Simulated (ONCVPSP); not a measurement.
# An ONCV potential for Nb, from input to tests

Do these settings give a usable potential? It is generated, then checked for transferability, scattering, ghosts and hardness.

Program: ONCVPSP 4.0.1.1 (patched build). Reference atom: LDA (Perdew-Wang 92), scalar-relativistic, spherical and spin-unpolarised. All values are calculated.

## (1) The design

The settings as typed:

| Property | Result |
| --- | --- |
| element | niobium (Nb, Z = 41) |
| type | optimised norm-conserving Vanderbilt (ONCV) |
| frozen core | [Ar] 3d10 |
| valence charge | 13 |
| reference configuration | 4s2 4p6 4d4 5s1 |
| partial waves | 4s+5s: rc 2.25 bohr, ncon 4, nbas 9, qcut 6.3 1/bohr, 3 projectors, debl 3.1 Ha; 4p: rc 1.20 bohr, ncon 4, nbas 7, qcut 5.8 1/bohr, 2 projectors, debl 0.8 Ha; 4d: rc 2.25 bohr, ncon 3, nbas 8, qcut 6.3 1/bohr, 1 projector |
| local potential | polynomial inside 1.15 bohr (lpopt 5, dvloc0 4 Ha) |
| core correction | Teter function, fcfact 3.75, rcfact 1.35 |

The outer shells as boxes (Hund's rule for the drawing; the calculation is spin-unpolarised):

```
[Ar] core
3d [↑↓][↑↓][↑↓][↑↓][↑↓]
4s [↑↓]
4p [↑↓][↑↓][↑↓]
4d [↑ ][↑ ][↑ ][↑ ][  ]
5s [↑ ]
```

## (2) Generation

Input file Nb.dat:

```
# ATOM AND REFERENCE CONFIGURATION
# atsym  z   nc   nv     iexc    psfile
  Nb 41.00    6    4  -001012      upf
#
#   n    l    f
    1    0    2.00
    2    0    2.00
    2    1    6.00
    3    0    2.00
    3    1    6.00
    3    2   10.00
    4    0    2.00
    4    1    6.00
    4    2    4.00
    5    0    1.00
#
# PSEUDOPOTENTIAL AND OPTIMIZATION
# lmax
    2
#
#   l,   rc,      ep,       ncon, nbas, qcut
    0    2.25    0.00    4    9    6.30
    1    1.20    0.00    4    7    5.80
    2    2.25    0.00    3    8    6.30
#
# LOCAL POTENTIAL
# lloc, lpopt,  rc(5),   dvloc0
    4    5    1.15    4.00
#
# VANDERBILT-KLEINMAN-BYLANDER PROJECTORs
# l, nproj, debl
    0    3    3.10
    1    2    0.80
    2    1    1.20
#
# MODEL CORE CHARGE
# icmod, fcfact, rcfact
    3    3.75    1.35
#
# LOG DERIVATIVE ANALYSIS
# epsh1, epsh2, depsh
   -4.00    5.00    0.02
#
# OUTPUT GRID
# rlmax, drl
    6.00    0.01
#
# TEST CONFIGURATIONS
# ncnf
    4
# nvcnf
#   n    l    f
    4
    4    0    2.00
    4    1    6.00
    4    2    4.00
    5    0    0.00
#
    4
    4    0    2.00
    4    1    6.00
    4    2    3.00
    5    0    0.00
#
    4
    4    0    2.00
    4    1    6.00
    4    2    2.00
    5    0    0.00
#
    4
    4    0    2.00
    4    1    6.00
    4    2    3.00
    5    0    2.00
#
```

Run with:

```console
$ oncvpsp.x < Nb.dat > Nb.out
```

Output in Nb.out (without the consistency checks and plot data):

```text
ONCVPSP  (Optimized Norm-Conservinng Vanderbilt PSeudopotential)
scalar-relativistic version 4.0.1.1, modified

#   n    l    f        energy (Ha)
    1    0    2.00    -6.9021982E+02
    2    0    2.00    -9.6567986E+01
    2    1    6.00    -8.6294342E+01
    3    0    2.00    -1.6090462E+01
    3    1    6.00    -1.2732559E+01
    3    2   10.00    -7.2245356E+00
    4    0    2.00    -2.1485001E+00
    4    1    6.00    -1.2719484E+00
    4    2    4.00    -1.1787554E-01
    5    0    1.00    -1.5416063E-01

Reference configufation results
  iterations    25
  all-electron total energy (Ha)   -3.81554599D+03

Begin loop to  construct optimized pseudo wave functions
and semi-local pseudopoentials for all angular momenta

   Wellstate for l =  0  n =  7
     eigenvalue =   2.9458
     asymptotic potential =   3.4458
     half-point radius =  3.8357

Calculating optimized projector #   1

 for l=   0

    Fraction of norm inside rc  0.985825
    Optimizing pswf for qcut=   6.29 a_B^-1,  ecut=  19.79 Ha
    Residual kinetic energy error=  3.61D-08 Ha

    Energy error per electron        Cutoff
         Ha          eV             Ha
         0.01000     0.27211        4.02
         0.00100     0.02721        9.82
         0.00010     0.00272       13.19
         0.00001     0.00027       15.51

Calculating optimized projector #   2

 for l=   0

    Fraction of norm inside rc  0.114506
    Optimizing pswf for qcut=   6.29 a_B^-1,  ecut=  19.79 Ha
    Residual kinetic energy error=  1.78D-07 Ha

    Energy error per electron        Cutoff
         Ha          eV             Ha
         0.01000     0.27211        3.30
         0.00100     0.02721        9.28
         0.00010     0.00272       13.39
         0.00001     0.00027       16.02

Calculating optimized projector #   3

 for l=   0

    Fraction of norm inside rc  0.142378
    Optimizing pswf for qcut=   6.29 a_B^-1,  ecut=  19.79 Ha
    Residual kinetic energy error=  2.43D-05 Ha

    Energy error per electron        Cutoff
         Ha          eV             Ha
         0.01000     0.27211       10.29
         0.00100     0.02721       15.16
         0.00010     0.00272       18.39
         0.00001     0.00027       24.04

WARNING wellstate: negative energy specified for n= 5 l=  1
WARNING scattering state with energy  0.25000000
WARNING will be used for the first projector

   Wellstate for l =  1  n =  5
     eigenvalue =   0.2500
     asymptotic potential =   0.7500
     half-point radius =  4.0460

Calculating optimized projector #   1

 for l=   1

    Fraction of norm inside rc  0.453717
    Optimizing pswf for qcut=   5.79 a_B^-1,  ecut=  16.76 Ha
    Residual kinetic energy error=  1.24D-02 Ha

    Energy error per electron        Cutoff
         Ha          eV             Ha
         0.01000     0.27211       17.99
         0.00100     0.02721       79.10
         0.00010     0.00272       99.85
         0.00001     0.00027      116.01

Calculating optimized projector #   2

 for l=   1

    Fraction of norm inside rc  0.067594
    Optimizing pswf for qcut=   5.79 a_B^-1,  ecut=  16.76 Ha
    Residual kinetic energy error=  3.08D-03 Ha

    Energy error per electron        Cutoff
         Ha          eV             Ha
         0.01000     0.27211        7.57
         0.00100     0.02721       24.55
         0.00010     0.00272      120.92
         0.00001     0.00027      145.99

Calculating optimized projector #   1

 for l=   2

    Fraction of norm inside rc  0.608861
    Optimizing pswf for qcut=   6.29 a_B^-1,  ecut=  19.79 Ha
    Residual kinetic energy error=  9.72D-07 Ha

    Energy error per electron        Cutoff
         Ha          eV             Ha
         0.01000     0.27211       10.41
         0.00100     0.02721       13.47
         0.00010     0.00272       15.84
         0.00001     0.00027       17.92

Construct Vanderbilt / Kleinmman-Bylander projectors

B matrix Hermiticity error, ll=   0
   1   2    1.5620E-04
   1   3    5.1257E-04
   2   3   -1.2898E-04

  Orthonormal projector coefficients  8.7965E+00  2.3008E+00  3.5741E-01

B matrix Hermiticity error, ll=   1
   1   2    1.5417E-04

  Orthonormal projector coefficients  1.8830E+01  3.5798E+00

Model core correction analysis
  based on d2Exc/dn_idn_j

d2excae - all-electron derivatives

   -3.082912D-02   -2.767402D-02   -1.347189D-02   -2.091413D-03
   -2.767418D-02   -2.628705D-02   -1.510443D-02   -2.896934D-03
   -1.347210D-02   -1.510452D-02   -1.678699D-02   -1.227610D-02
   -2.091414D-03   -2.896774D-03   -1.227151D-02   -2.488012D-02

d2excps - pseudofunction derivatives with no core correction

   -4.642101D-02   -3.246259D-02   -1.376676D-02   -3.437184D-03
   -3.246389D-02   -3.110397D-02   -1.664308D-02   -3.209203D-03
   -1.376714D-02   -1.664328D-02   -1.764317D-02   -1.230288D-02
   -3.437760D-03   -3.209067D-03   -1.229829D-02   -2.498812D-02

rms 2nd derivative error    4.483689E-03

rmatch, rhocmatch    0.7995    8.9702

Teter function model core charge with specified parameters

d2excps - pseudofunction derivatives with core correction

   -3.194671D-02   -2.688343D-02   -1.255241D-02   -2.336850D-03
   -2.688338D-02   -2.785580D-02   -1.579120D-02   -2.835576D-03
   -1.255248D-02   -1.579130D-02   -1.739334D-02   -1.222972D-02
   -2.336848D-03   -2.835412D-03   -1.222513D-02   -2.490168D-02

rms 2nd derivative error    7.113051E-04

Pseudoatom total energy  -57.255943

Diagnostic tests using Vanderbilt-Kleinman-Bylander pseudopotentials
  1 or more projectors used as specified by nproj input data

   l    rcore       rmatch      e in        delta e   norm test  slope test

   0   2.2505728   2.3189051  -2.1485001   0.0000011   1.0001462   1.0001304
   0   2.2505728   2.3189051  -0.1541606   0.0000007   1.0000178   1.0000137
   0   2.2505728   2.3189051   2.9458394   0.0000044   1.0002738   1.0002738

   1   1.2008952   1.2373569  -1.2719484  -0.0000137   1.0001160   1.0001760
   1   1.2008952   1.2373569   0.2500000   0.0000132   1.0003178   1.0003178

   2   2.2505728   2.3189051  -0.1178755  -0.0000076   0.9999957   0.9999538

 Testing for bound ghosts
   n   l    E NL Schr. Eq   E Basis Diag.   E Cutoff

   1   0       -2.148499       -2.148496     88.96
   2   0       -0.154160       -0.137619     88.96

   2   1       -1.271962       -1.268099    153.39

   3   2       -0.117883       -0.115138     50.91

 Testing for highly-localized positive-energy ghosts
       l    <radius>/rc     E Basis Diag.   E Cutoff

Test configuration 0

   n   l     f        eae           eps        diff
   1   0  2.0000 -690.21981641
   2   0  2.0000  -96.56798643
   2   1  6.0000  -86.29434239
   3   0  2.0000  -16.09046173
   3   1  6.0000  -12.73255884
   3   2 10.0000   -7.22453564
   4   0  2.0000   -2.14850014   -2.14849906    1.08D-06
   4   1  6.0000   -1.27194840   -1.27196207   -1.37D-05
   4   2  4.0000   -0.11787554   -0.11788309   -7.55D-06
   5   0  1.0000   -0.15416063   -0.15415997    6.58D-07

    Total energies and differences
      AE_ref= -3.81554599D+03  AE_tst= -3.81554599D+03  dif=  0.00D+00
      PS_ref= -5.72559426D+01  PS_tst= -5.72559426D+01  dif=  1.92D-13
      PSP excitation error= -1.92D-13

Test configuration 1

   n   l     f        eae           eps        diff
   1   0  2.0000 -690.45932392
   2   0  2.0000  -96.80379008
   2   1  6.0000  -86.53041326
   3   0  2.0000  -16.32721619
   3   1  6.0000  -12.96929592
   3   2 10.0000   -7.46097814
   4   0  2.0000   -2.38731636   -2.38912989   -1.81D-03
   4   1  6.0000   -1.51178078   -1.51237880   -5.98D-04
   4   2  4.0000   -0.35084414   -0.35089842   -5.43D-05

    Total energies and differences
      AE_ref= -3.81554599D+03  AE_tst= -3.81529210D+03  dif=  2.54D-01
      PS_ref= -5.72559426D+01  PS_tst= -5.70019722D+01  dif=  2.54D-01
      PSP excitation error= -8.37D-05

Test configuration 2

   n   l     f        eae           eps        diff
   1   0  2.0000 -690.87390532
   2   0  2.0000  -97.22282389
   2   1  6.0000  -86.94905826
   3   0  2.0000  -16.74400803
   3   1  6.0000  -13.38607023
   3   2 10.0000   -7.87817692
   4   0  2.0000   -2.79359426   -2.79494564   -1.35D-03
   4   1  6.0000   -1.91164869   -1.91197871   -3.30D-04
   4   2  3.0000   -0.71012497   -0.71001896    1.06D-04

    Total energies and differences
      AE_ref= -3.81554599D+03  AE_tst= -3.81476755D+03  dif=  7.78D-01
      PS_ref= -5.72559426D+01  PS_tst= -5.64773939D+01  dif=  7.79D-01
      PSP excitation error= -1.05D-04

Test configuration 3

psatom: WARNING lschvkbb convergence error n,l,iter=   3   2   5
ea(ii),et,emin,emax -1.411564E-01 -1.552720E-01 -1.552720E-01 -1.552720E-01
run_config: WARNING for fully non-local PS atom, stg. 1
 WARNING no output for configuration 4

Test configuration 4

   n   l     f        eae           eps        diff
   1   0  2.0000 -690.30899293
   2   0  2.0000  -96.66423032
   2   1  6.0000  -86.39002235
   3   0  2.0000  -16.18486340
   3   1  6.0000  -12.82697859
   3   2 10.0000   -7.31951900
   4   0  2.0000   -2.23616562   -2.23360048    2.57D-03
   4   1  6.0000   -1.35493231   -1.35415378    7.79D-04
   4   2  3.0000   -0.17553984   -0.17549998    3.99D-05
   5   0  2.0000   -0.17848437   -0.17844498    3.94D-05

    Total energies and differences
      AE_ref= -3.81554599D+03  AE_tst= -3.81556643D+03  dif= -2.04D-02
      PS_ref= -5.72559426D+01  PS_tst= -5.72764289D+01  dif= -2.05D-02
      PSP excitation error=  4.75D-05
```

It took 5.2 s on 1 thread of Neoverse-N1, shared host.

The projector energies used in the p channel were -1.272, 0.250 Ha; the program set a typed value aside.

Partial waves on a coarse radial grid (AE all-electron, PS pseudo):

```csv
r (bohr),4p AE,4p PS,4d AE,4d PS
0.113,0.2624,0.0177,-0.1327,0.0018
0.225,-0.3084,0.0751,-0.2974,0.0140
0.338,-0.5138,0.1746,-0.2884,0.0448
0.450,-0.3035,0.2998,-0.1590,0.0976
0.563,0.0664,0.4366,0.0165,0.1728
0.675,0.4214,0.5813,0.1896,0.2638
0.788,0.6968,0.7358,0.3417,0.3639
0.900,0.8736,0.8741,0.4627,0.4618
1.013,0.9656,0.9638,0.5545,0.5502
1.125,0.9904,0.9902,0.6185,0.6210
1.238,0.9679,0.9678,0.6603,0.6717
1.350,0.9153,0.9152,0.6837,0.7013
1.463,0.8445,0.8444,0.6933,0.7127
1.575,0.7660,0.7659,0.6923,0.7096
1.688,0.6847,0.6847,0.6835,0.6964
1.800,0.6063,0.6063,0.6691,0.6771
1.913,0.5318,0.5318,0.6507,0.6546
2.025,0.4640,0.4639,0.6297,0.6311
2.138,0.4021,0.4021,0.6070,0.6071
2.250,0.3474,0.3474,0.5834,0.5834
2.363,0.2986,0.2986,0.5593,0.5593
2.475,0.2563,0.2563,0.5353,0.5353
2.588,0.2191,0.2191,0.5114,0.5114
2.700,0.1872,0.1871,0.4882,0.4882
2.813,0.1594,0.1593,0.4653,0.4653
2.925,0.1357,0.1356,0.4434,0.4434
```

Densities times 4π (e/bohr³); a dash where the program caps the true core:

```csv
r (bohr),pseudo valence,true core,model core
0.113,4.738,–,32.49
0.338,5.921,–,24.6
0.563,7.576,–,13.89
0.788,8.791,10.01,5.633
1.013,8.391,1.2,1.519
1.238,5.856,0.1472,0.228
1.463,3.453,0.01895,0.01021
1.688,1.904,0.002556,0.0003296
1.913,1.051,0.0003584,0.0004338
2.138,0.6095,5.184e-05,1.915e-06
2.363,0.3778,7.666e-06,3.217e-05
2.588,0.2488,1.165e-06,4.906e-06
2.813,0.1719,2e-07,2.115e-06
```

## (3) The configuration tests of the same run

1 test gave no usable energy difference (4s2 4p6 4d2 5s0).

The tests as a table, with energies relative to 4s2 4p6 4d4 5s1.

| valence configuration | charge | ΔE all-electron (eV) | error AE − PS (meV) |
| --- | --- | --- | --- |
| 4s2 4p6 4d4 5s0 | +1 | 6.909 | -2.3 |
| 4s2 4p6 4d3 5s0 | +2 | 21.183 | -2.9 |
| 4s2 4p6 4d3 5s2 | 0 | -0.556 | +1.3 |

## (4) Logarithmic derivatives

Taken from the files of the generation run. The phase is arctan(r·R′/R) of the radial function R, unwrapped, with energies in Ha. A pole is an energy at which the radial function vanishes at the test radius. The pseudo phase is shifted by a multiple of π to meet the all-electron one at the reference energy. Levels narrower than the energy grid can be missing from the poles. The last column is the largest difference on the grid between −0.5 and +0.5 Ha.

| channel | radius (bohr) | reference (Ha) | poles AE | poles PS | window around the reference with phases within 0.05 rad (Ha) | largest difference near zero (rad) |
| --- | --- | --- | --- | --- | --- | --- |
| s | 2.28 | -0.15 | -2.06, 2.58 | -2.06, 2.58 | the whole range | 0.000 |
| p | 1.22 | -1.27 | 3.45 | 3.43 | the whole range | 0.000 |
| d | 2.28 | -0.12 | 0.44, 4.61 | 0.44, 4.99 | below 1.5 | 0.002 |

Phases (rad) along the scan:

```csv
E (Ha),d AE,d PS,p AE,p PS
-3.98,1.383,1.383,0.751,0.750
-3.50,1.367,1.367,0.554,0.552
-3.02,1.346,1.347,0.266,0.265
-2.54,1.319,1.319,-0.109,-0.110
-2.06,1.278,1.278,-0.493,-0.493
-1.58,1.211,1.211,-0.797,-0.797
-1.10,1.071,1.072,-1.008,-1.008
-0.62,0.579,0.582,-1.153,-1.153
-0.14,-1.029,-1.029,-1.255,-1.255
0.34,-1.524,-1.522,-1.330,-1.330
0.82,-1.722,-1.715,-1.388,-1.388
1.30,-1.949,-1.923,-1.434,-1.434
1.78,-2.623,-2.461,-1.472,-1.472
2.26,-4.003,-3.828,-1.505,-1.505
2.74,-4.409,-4.348,-1.533,-1.534
3.22,-4.550,-4.513,-1.559,-1.560
3.70,-4.624,-4.596,-1.583,-1.584
4.18,-4.675,-4.649,-1.605,-1.608
4.66,-4.717,-4.689,-1.628,-1.631
```

## (5) Plane-wave cutoff and ghosts

Read off the output, the cutoffs (Ha) at which the residual kinetic energy of the hardest occupied pseudo-wave falls to 1 and 0.1 mHa per electron: 79 Ha and 100 Ha.

The program's own ghost test: no bound ghost flagged; no localised positive-energy state flagged.

Cutoff (Ha) at which the first wave of each channel reaches a given error (Ha per electron):

```csv
error,s,p,d
1.0e-02,4.0,18.0,10.4
3.2e-03,5.8,40.4,12.0
1.0e-03,9.8,79.1,13.5
3.2e-04,11.7,91.2,14.8
1.0e-04,13.2,99.8,15.8
3.2e-05,14.5,106.5,16.9
1.0e-05,15.5,116.0,17.9
```

## (6) Results

| quantity | value |
| --- | --- |
| cutoffs for 1 and 0.1 mHa per electron, occupied waves | 79 Ha and 100 Ha |
| bound ghosts | none found |
| GHOST(+) flags | none at low energy |
| largest test error (AE − PS) | -2.9 meV, for 4s2 4p6 4d3 5s0 (1 test unsolved) |
| largest phase difference near zero energy, channels read | 0.002 rad |
| rms error of d²Exc/dn², without and with the model core | 4.48 and 0.71 mHa |
| projector energies reset by the program | p: -1.272, 0.250 Ha |

What this shows: The worst unpolarised test, 4s2 4p6 4d3 5s0, is off by 2.9 meV on 21.2 eV; by total energies transferability rates as very good where solved. Of the tests 1 gave no usable energy difference, which is a warning in itself. It counts as very hard, with 79 Ha needed at the looser tolerance. At the looser tolerance the 4p wave is the slowest; 4d needs 13 Ha. The program's ghost test flags no bound state. Near zero energy the phases of the channels with partial waves agree within 0.002 rad. These are tests on the free atom; a crystal test is still owed.
